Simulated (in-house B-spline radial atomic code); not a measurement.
# Ac⁴⁺: a fraction of an electron moved 4f → 6f, part 2 of 2

How does the r2SCAN0 energy of Ac⁴⁺ change when part of an electron is moved 4f → 6f?

Calculated with an in-house B-spline radial atomic code; scalar-relativistic (X2C) r2SCAN0, spin-polarised. How does the r2SCAN0 energy of Ac⁴⁺ change when part of an electron is moved 4f → 6f? The steps go on from the part before.

## 7. 0.625 electron moved 4f → 6f

Settings of the run:

```ini
Z = 89
electrons = 85.0
configuration = [Xe] 4f13.375 5d10 6s2 6p5 6f0.625
hamiltonian = x2c
method = r2scan0
spin_polarised = True
nucleus = fermi
rms_radius = 5.669742287528599
mass_number = 227
atomic_mass = 227.027750594
speed_of_light = 137.035999084
```

Results of the run:

```text
{
  "status": "converged",
  "iterations": 9,
  "energy [hartree]": {"total": -25700.5263735, "kinetic": 30959.4901159, "nuclear": -65730.3090959, "coulomb": 9524.10980073, "exact_exchange": -111.680955845, "xc": -342.1362385},
  "orbitals [hartree, bohr; first row names the columns]": [
    ["name", "occ", "eps", "<r>"],
    ["1s up", 1.0, -3928.5059, 0.013411],
    ["1s down", 1.0, -3928.503, 0.013411],
    ["2s up", 1.0, -729.28219, 0.059207],
    ["2s down", 1.0, -729.28045, 0.059207],
    ["2p up", 3.0, -617.21831, 0.054838],
    ["2p down", 3.0, -617.2152, 0.054838],
    ["3s up", 1.0, -184.71631, 0.15448],
    ["3s down", 1.0, -184.67772, 0.15446],
    ["3p up", 3.0, -152.97038, 0.15755],
    ["3p down", 3.0, -152.92826, 0.15753],
    ["3d up", 5.0, -121.97682, 0.14421],
    ["3d down", 5.0, -121.94003, 0.14418],
    ["4s up", 1.0, -48.09281, 0.33695],
    ["4s down", 1.0, -48.03286, 0.33699],
    ["4p up", 3.0, -37.543819, 0.35973],
    ["4p down", 3.0, -37.484785, 0.3598],
    ["4d up", 5.0, -25.821223, 0.37559],
    ["4d down", 5.0, -25.757545, 0.37572],
    ["5s up", 1.0, -11.784378, 0.71176],
    ["5s down", 1.0, -11.761266, 0.71248],
    ["5p up", 3.0, -8.5162753, 0.79487],
    ["5p down", 3.0, -8.4987539, 0.79551],
    ["4f up", 7.0, -13.498262, 0.37582],
    ["4f down", 6.375, -13.390332, 0.37629],
    ["5d up", 5.0, -4.7463675, 0.94292],
    ["5d down", 5.0, -4.7307004, 0.94167],
    ["6s up", 1.0, -3.0700839, 1.5482],
    ["6s down", 1.0, -3.0103642, 1.5467],
    ["6p up", 3.0, -2.1970842, 1.8098],
    ["6p down", 2.0, -2.1142984, 1.8174],
    ["6f up", 0.625, -0.57737941, 4.3981]
  ],
  "sum_r [bohr^k]": {"-1": 775.0485, "1": 45.31528, "2": 58.08538},
  "energy_minus_base [hartree]": 7.82327634
}
```

Wall time 0.49 s (1 thread, shared host).

## 8. 0.75 electron moved 4f → 6f

Settings: those of step 7 with these lines changed.

```diff
@@ -2,3 +2,3 @@
 electrons = 85.0
-configuration = [Xe] 4f13.375 5d10 6s2 6p5 6f0.625
+configuration = [Xe] 4f13.25 5d10 6s2 6p5 6f0.75
 hamiltonian = x2c
```

Results of the run:

```text
{
  "status": "converged",
  "iterations": 9,
  "energy [hartree]": {"total": -25698.9172148, "kinetic": 30958.2148516, "nuclear": -65716.4729712, "coulomb": 9512.86958603, "exact_exchange": -111.584974841, "xc": -341.943706364},
  "orbitals [hartree, bohr; first row names the columns]": [
    ["name", "occ", "eps", "<r>"],
    ["1s up", 1.0, -3928.6643, 0.013411],
    ["1s down", 1.0, -3928.6615, 0.013411],
    ["2s up", 1.0, -729.45064, 0.059208],
    ["2s down", 1.0, -729.44866, 0.059207],
    ["2p up", 3.0, -617.38587, 0.054839],
    ["2p down", 3.0, -617.38249, 0.054838],
    ["3s up", 1.0, -184.89893, 0.15448],
    ["3s down", 1.0, -184.85271, 0.15446],
    ["3p up", 3.0, -153.15285, 0.15755],
    ["3p down", 3.0, -153.10251, 0.15752],
    ["3d up", 5.0, -122.15853, 0.14421],
    ["3d down", 5.0, -122.11449, 0.14417],
    ["4s up", 1.0, -48.252966, 0.33683],
    ["4s down", 1.0, -48.181466, 0.33689],
    ["4p up", 3.0, -37.698512, 0.35956],
    ["4p down", 3.0, -37.628162, 0.35965],
    ["4d up", 5.0, -25.972478, 0.37531],
    ["4d down", 5.0, -25.89644, 0.37547],
    ["5s up", 1.0, -11.877116, 0.71069],
    ["5s down", 1.0, -11.850883, 0.7115],
    ["5p up", 3.0, -8.5996869, 0.79329],
    ["5p down", 3.0, -8.5798534, 0.79402],
    ["4f up", 7.0, -13.652278, 0.37522],
    ["4f down", 6.25, -13.522979, 0.37579],
    ["5d up", 5.0, -4.8172399, 0.93965],
    ["5d down", 5.0, -4.799814, 0.93857],
    ["6s up", 1.0, -3.1111764, 1.5416],
    ["6s down", 1.0, -3.0505057, 1.5404],
    ["6p up", 3.0, -2.2303596, 1.7999],
    ["6p down", 2.0, -2.1466211, 1.8072],
    ["6f up", 0.75, -0.58933216, 4.323]
  ],
  "sum_r [bohr^k]": {"-1": 774.8936, "1": 45.64425, "2": 59.86916},
  "energy_minus_base [hartree]": 9.43243506
}
```

Wall time 0.49 s (1 thread, shared host).

## 9. 0.875 electron moved 4f → 6f

Settings: those of step 8 with these lines changed.

```diff
@@ -2,3 +2,3 @@
 electrons = 85.0
-configuration = [Xe] 4f13.25 5d10 6s2 6p5 6f0.75
+configuration = [Xe] 4f13.125 5d10 6s2 6p5 6f0.875
 hamiltonian = x2c
```

Results of the run:

```text
{
  "status": "converged",
  "iterations": 9,
  "energy [hartree]": {"total": -25697.292947, "kinetic": 30956.9251359, "nuclear": -65702.6324273, "coulomb": 9501.65651971, "exact_exchange": -111.490357074, "xc": -341.751818256},
  "orbitals [hartree, bohr; first row names the columns]": [
    ["name", "occ", "eps", "<r>"],
    ["1s up", 1.0, -3928.8229, 0.013411],
    ["1s down", 1.0, -3928.82, 0.013411],
    ["2s up", 1.0, -729.61918, 0.059208],
    ["2s down", 1.0, -729.61697, 0.059208],
    ["2p up", 3.0, -617.55351, 0.054839],
    ["2p down", 3.0, -617.54987, 0.054839],
    ["3s up", 1.0, -185.08164, 0.15448],
    ["3s down", 1.0, -185.02776, 0.15446],
    ["3p up", 3.0, -153.33542, 0.15755],
    ["3p down", 3.0, -153.2768, 0.15752],
    ["3d up", 5.0, -122.34033, 0.14421],
    ["3d down", 5.0, -122.28901, 0.14417],
    ["4s up", 1.0, -48.412997, 0.33672],
    ["4s down", 1.0, -48.329899, 0.33678],
    ["4p up", 3.0, -37.853057, 0.35939],
    ["4p down", 3.0, -37.771347, 0.35949],
    ["4d up", 5.0, -26.12359, 0.37502],
    ["4d down", 5.0, -26.035147, 0.37521],
    ["5s up", 1.0, -11.969535, 0.70963],
    ["5s down", 1.0, -11.940171, 0.71053],
    ["5p up", 3.0, -8.6827865, 0.79172],
    ["5p down", 3.0, -8.6606269, 0.79254],
    ["4f up", 7.0, -13.806241, 0.37462],
    ["4f down", 6.125, -13.65548, 0.37529],
    ["5d up", 5.0, -4.8878469, 0.93641],
    ["5d down", 5.0, -4.8686439, 0.93551],
    ["6s up", 1.0, -3.1518504, 1.5351],
    ["6s down", 1.0, -3.0902303, 1.5342],
    ["6p up", 3.0, -2.2632695, 1.7902],
    ["6p down", 2.0, -2.1785542, 1.7972],
    ["6f up", 0.875, -0.60079766, 4.2522]
  ],
  "sum_r [bohr^k]": {"-1": 774.7386, "1": 45.95996, "2": 61.5247},
  "energy_minus_base [hartree]": 11.0567029
}
```

It took 0.51 s on 1 thread, shared host.

## 10. 1 electron moved 4f → 6f

Settings: those of step 9 with these lines changed.

```diff
@@ -2,3 +2,3 @@
 electrons = 85.0
-configuration = [Xe] 4f13.125 5d10 6s2 6p5 6f0.875
+configuration = [Xe] 4f13 5d10 6s2 6p5 6f1
 hamiltonian = x2c
```

Results of the run:

```text
{
  "status": "converged",
  "iterations": 9,
  "energy [hartree]": {"total": -25695.6535357, "kinetic": 30955.6211395, "nuclear": -65688.7879265, "coulomb": 9490.4709434, "exact_exchange": -111.397123754, "xc": -341.560568431},
  "orbitals [hartree, bohr; first row names the columns]": [
    ["name", "occ", "eps", "<r>"],
    ["1s up", 1.0, -3928.9815, 0.013411],
    ["1s down", 1.0, -3928.9785, 0.013411],
    ["2s up", 1.0, -729.7878, 0.059209],
    ["2s down", 1.0, -729.78535, 0.059208],
    ["2p up", 3.0, -617.72123, 0.05484],
    ["2p down", 3.0, -617.71733, 0.054839],
    ["3s up", 1.0, -185.26444, 0.15448],
    ["3s down", 1.0, -185.20286, 0.15445],
    ["3p up", 3.0, -153.51807, 0.15755],
    ["3p down", 3.0, -153.45113, 0.15752],
    ["3d up", 5.0, -122.52224, 0.14421],
    ["3d down", 5.0, -122.46358, 0.14416],
    ["4s up", 1.0, -48.572897, 0.3366],
    ["4s down", 1.0, -48.478153, 0.33667],
    ["4p up", 3.0, -38.007451, 0.35921],
    ["4p down", 3.0, -37.914335, 0.35933],
    ["4d up", 5.0, -26.274557, 0.37474],
    ["4d down", 5.0, -26.17366, 0.37496],
    ["5s up", 1.0, -12.061632, 0.70857],
    ["5s down", 1.0, -12.029127, 0.70955],
    ["5p up", 3.0, -8.7655711, 0.79015],
    ["5p down", 3.0, -8.7410713, 0.79107],
    ["4f up", 7.0, -13.960147, 0.37403],
    ["4f down", 6.0, -13.787829, 0.37479],
    ["5d up", 5.0, -4.9581861, 0.9332],
    ["5d down", 5.0, -4.9371872, 0.93248],
    ["6s up", 1.0, -3.1921072, 1.5286],
    ["6s down", 1.0, -3.1295392, 1.528],
    ["6p up", 3.0, -2.2958122, 1.7807],
    ["6p down", 2.0, -2.2100988, 1.7874],
    ["6f up", 1.0, -0.61189706, 4.1849]
  ],
  "sum_r [bohr^k]": {"-1": 774.5836, "1": 46.26325, "2": 63.06288},
  "energy_minus_base [hartree]": 12.6961142
}
```

Run time: 0.51 s. Hardware: 1 thread, shared host.

## 11. The energy along the path

The summary covers parts 1 to 2.

| fraction | energy change (eV) | less the straight line (eV) | level 4f down (eV) | level 6f up (eV) | sum of <r²> (bohr²) |
| --- | --- | --- | --- | --- | --- |
| 0 | 0.0000 | 0.0000 | -346.23 | empty | 46.562 |
| 0.125 | 41.7994 | -1.3855 | -349.88 | -14.073 | 49.325 |
| 0.25 | 83.9686 | -2.4011 | -353.51 | -14.584 | 51.804 |
| 0.375 | 126.5346 | -3.0200 | -357.14 | -14.999 | 54.072 |
| 0.5 | 169.5046 | -3.2349 | -360.76 | -15.368 | 56.159 |
| 0.625 | 212.8822 | -3.0421 | -364.37 | -15.711 | 58.085 |
| 0.75 | 256.6696 | -2.4395 | -367.98 | -16.037 | 59.869 |
| 0.875 | 300.8682 | -1.4258 | -371.58 | -16.349 | 61.525 |
| 1 | 345.4789 | 0.0000 | -375.19 | -16.651 | 63.063 |

From fraction 0 to 1 the energy changes by 345.479 eV. It sags under the straight line by up to 3.23 eV (at 0.5). Slater's transition state, the slope from the orbital energies at fraction 0.5 (Janak's theorem), gives 345.387 eV for the whole step. Here exact exchange is taken at spherical fractional occupations, which leaves self-interaction in open p, d and f shells; that spoils the energies somewhat, at whole numbers too.
